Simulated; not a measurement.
# C2H6InN: geometry optimisation

Aim: relax C2H6InN at this level.

Program: an electronic-structure code. Level of theory: RKS PBE0-D4/def2-SVP. These are calculated values, not measurements.

## (1) Where the work starts

SMILES `NC=[CH][InH2]`, 10 atoms, charge 0, spin multiplicity 1.

Atoms are counted from 1 here; the program's logs count them from 0.

Bond lengths: N1–C2 1.370 Å, N1–H5 1.018 Å, N1–H6 1.023 Å, C2–C3 1.370 Å, C2–H7 1.109 Å, C3–In4 2.127 Å, C3–H8 1.102 Å, In4–H9 1.742 Å, In4–H10 1.762 Å. Angles: C2–N1–H5 119.4°, C2–N1–H6 118.7°, H5–N1–H6 116.2°, N1–C2–C3 127.8°, N1–C2–H7 112.3°, C3–C2–H7 119.9°, C2–C3–In4 125.4°, C2–C3–H8 115.4°, In4–C3–H8 119.2°, C3–In4–H9 122.3°, C3–In4–H10 118.2°, H9–In4–H10 119.5°.

Coordinates:

```mol
C2H6InN
  3D, bonds by distance, orders not assigned

 10  9  0  0  0  0  0  0  0  0999 V2000
    1.5614    0.5794   -0.2736 N   0  0
    1.0346   -0.5017    0.3820 C   0  0
   -0.2875   -0.7985    0.5855 C   0  0
   -1.9320    0.2965   -0.2010 In  0  0
    2.5305    0.5526   -0.5832 H   0  0
    0.9333    1.1834   -0.8092 H   0  0
    1.8195   -1.1588    0.8075 H   0  0
   -0.4816   -1.6905    1.2021 H   0  0
   -3.5854   -0.1282    0.1468 H   0  0
   -1.5928    1.6660   -1.2570 H   0  0
  1  2  8  0
  1  5  8  0
  1  6  8  0
  2  3  8  0
  2  7  8  0
  3  4  8  0
  3  8  8  0
  4  9  8  0
  4 10  8  0
M  END
```

## (2) Relaxation

File input.yaml:

```yaml
crystal:
  periodic: [false, false, false]
  atoms:
    - { symbol: "N", position_ang: [1.561381, 0.579406, -0.273598] }
    - { symbol: C, position_ang: [1.034644, -0.501732, 0.382018] }
    - { symbol: C, position_ang: [-0.287501, -0.798532, 0.585549] }
    - { symbol: In, position_ang: [-1.932019, 0.296501, -0.200998] }
    - { symbol: H, position_ang: [2.530464, 0.552582, -0.5832] }
    - { symbol: H, position_ang: [0.933341, 1.183363, -0.809219] }
    - { symbol: H, position_ang: [1.819529, -1.158834, 0.807499] }
    - { symbol: H, position_ang: [-0.481555, -1.690535, 1.202147] }
    - { symbol: H, position_ang: [-3.585444, -0.128211, 0.14677] }
    - { symbol: H, position_ang: [-1.59283, 1.665982, -1.256957] }
basis:
  gaussian: { orbitals: def2-SVP }
hamiltonian:
  xc: pbe0
  dispersion: d4
output:
  forces: true
relax:
  f_tol: 0.003
  max_steps: 120
```

The run is started by

```bash
> dft run input.yaml --threads 1 --pin off --max-ram 2560MiB --backend cpu --events-out ev --progress --plain --runs-dir out
```

The log of the run, shortened:

```text
Warning: RAYON_NUM_THREADS=1 ignored (pool sized by the plan → 1); use --threads N
[...]
Functional definition: PBE0
[...]
1191 factors; integrals over basis functions are off by at most 3.2e-4 eV
[...]
mean field -8827.00515974 eV, -324.3864564616 hartree, gradient 2.7e-5 eV, S^2 0.000000; 0 other end points of the search recorded, 0 dependent functions left out
[...]
reference -8827.00519584 eV, -324.3864577879 hartree; 23, 23 occupied and 75, 75 virtual orbitals, 1191 factors
relax step   1: F+E_penalty+E_count = -8827.16720634 eV  Δ(F+E_penalty+E_count) = +0.000e0 eV  max|allowed force component| = 4.506e-1 eV/Å  Δτ_max = 0.0000 Å  (27 SCF iters, accepted)
[...]
relax step   6: F+E_penalty+E_count = -8827.18281413 eV  Δ(F+E_penalty+E_count) = -3.097e-5 eV  max|allowed force component| = 4.376e-3 eV/Å  Δτ_max = 0.0031 Å  (20 SCF iters, accepted)
[...]
relax step   7: F+E_penalty+E_count = -8827.18281732 eV  Δ(F+E_penalty+E_count) = -3.185e-6 eV  max|allowed force component| = 2.494e-3 eV/Å  Δτ_max = 0.0006 Å  (19 SCF iters, accepted)
1191 factors; integrals over basis functions are off by at most 3.2e-4 eV
[...]
mean field -8827.01994385 eV, -324.3869997675 hartree, gradient 2.0e-5 eV, S^2 0.000000; 1 other end points of the search recorded, 0 dependent functions left out
[...]
reference -8827.01997989 eV, -324.3870010919 hartree; 23, 23 occupied and 75, 75 virtual orbitals, 1191 factors
Total energy: -8827.18285336 eV, -324.3929865814 hartree
Atom 0 at     1.551606     0.576447    -0.273681 Å, force     0.000973    -0.002494    -0.002035 eV/Å
Atom 1 at     1.025538    -0.496450     0.380848 Å, force     0.000707     0.000416     0.001202 eV/Å
Atom 2 at    -0.284587    -0.794645     0.577939 Å, force    -0.000360     0.001072    -0.000125 eV/Å
Atom 3 at    -1.919816     0.295920    -0.199567 Å, force     0.000438     0.000188    -0.000167 eV/Å
Atom 4 at     2.514574     0.546202    -0.573337 Å, force    -0.000208     0.001169     0.000616 eV/Å
Atom 5 at     0.934590     1.170322    -0.815326 Å, force    -0.000803    -0.000671     0.001321 eV/Å
Atom 6 at     1.802115    -1.146693     0.809939 Å, force    -0.000327     0.000344    -0.000289 eV/Å
Atom 7 at    -0.473109    -1.682263     1.188635 Å, force     0.000114    -0.000113    -0.000476 eV/Å
Atom 8 at    -3.560797    -0.127594     0.147656 Å, force    -0.000327    -0.000362     0.000218 eV/Å
Atom 9 at    -1.590104     1.658744    -1.243093 Å, force    -0.000209     0.000451    -0.000265 eV/Å
Dipole moment:     0.534836     0.021586    -0.142997 e Å
```

Run time: 2.1 min. Hardware: 1 thread of Intel Xeon at 2.50GHz (Skylake/Cascade Lake), shared host; peak memory 0.23 GiB.

The steps of the relaxation:

| step | energy from step 1 (eV) | largest force component (eV/Å) |
| --- | --- | --- |
| 1 | 0.0000 | 0.4506 |
| 2 | -0.0142 | 0.1344 |
| 3 | -0.0155 | 0.0246 |
| 4 | -0.0155 | 0.0199 |
| 5 | -0.0156 | 0.0124 |
| 6 | -0.0156 | 0.0044 |
| 7 | -0.0156 | 0.0025 |

Distances of close pairs at the start and the end, largest changes first:

| bond | before (Å) | after (Å) | change (Å) |
| --- | --- | --- | --- |
| In4–H10 | 1.762 | 1.748 | -0.014 |
| C3–In4 | 2.127 | 2.114 | -0.013 |
| C2–C3 | 1.370 | 1.358 | -0.012 |
| In4–H9 | 1.742 | 1.730 | -0.012 |
| N1–H6 | 1.023 | 1.013 | -0.009 |
| N1–H5 | 1.018 | 1.009 | -0.009 |
| C2–H7 | 1.109 | 1.100 | -0.009 |
| C3–H8 | 1.102 | 1.094 | -0.008 |

## (3) Results

```
             quantity      value
        energy gained  0.0156 eV
root mean square move    0.016 Å
        dipole moment     2.66 D
```

**Reading.** Bond lengths: N1–C2 1.362 Å, N1–H5 1.009 Å, N1–H6 1.013 Å, C2–C3 1.358 Å, C2–H7 1.100 Å, C3–In4 2.114 Å, C3–H8 1.094 Å, In4–H9 1.730 Å, In4–H10 1.748 Å. Angles: C2–N1–H5 119.2°, C2–N1–H6 118.9°, H5–N1–H6 116.1°, N1–C2–C3 128.0°, N1–C2–H7 112.4°, C3–C2–H7 119.6°, C2–C3–In4 125.4°, C2–C3–H8 115.2°, In4–C3–H8 119.4°, C3–In4–H9 122.3°, C3–In4–H10 118.4°, H9–In4–H10 119.3°. No frequencies were computed here.
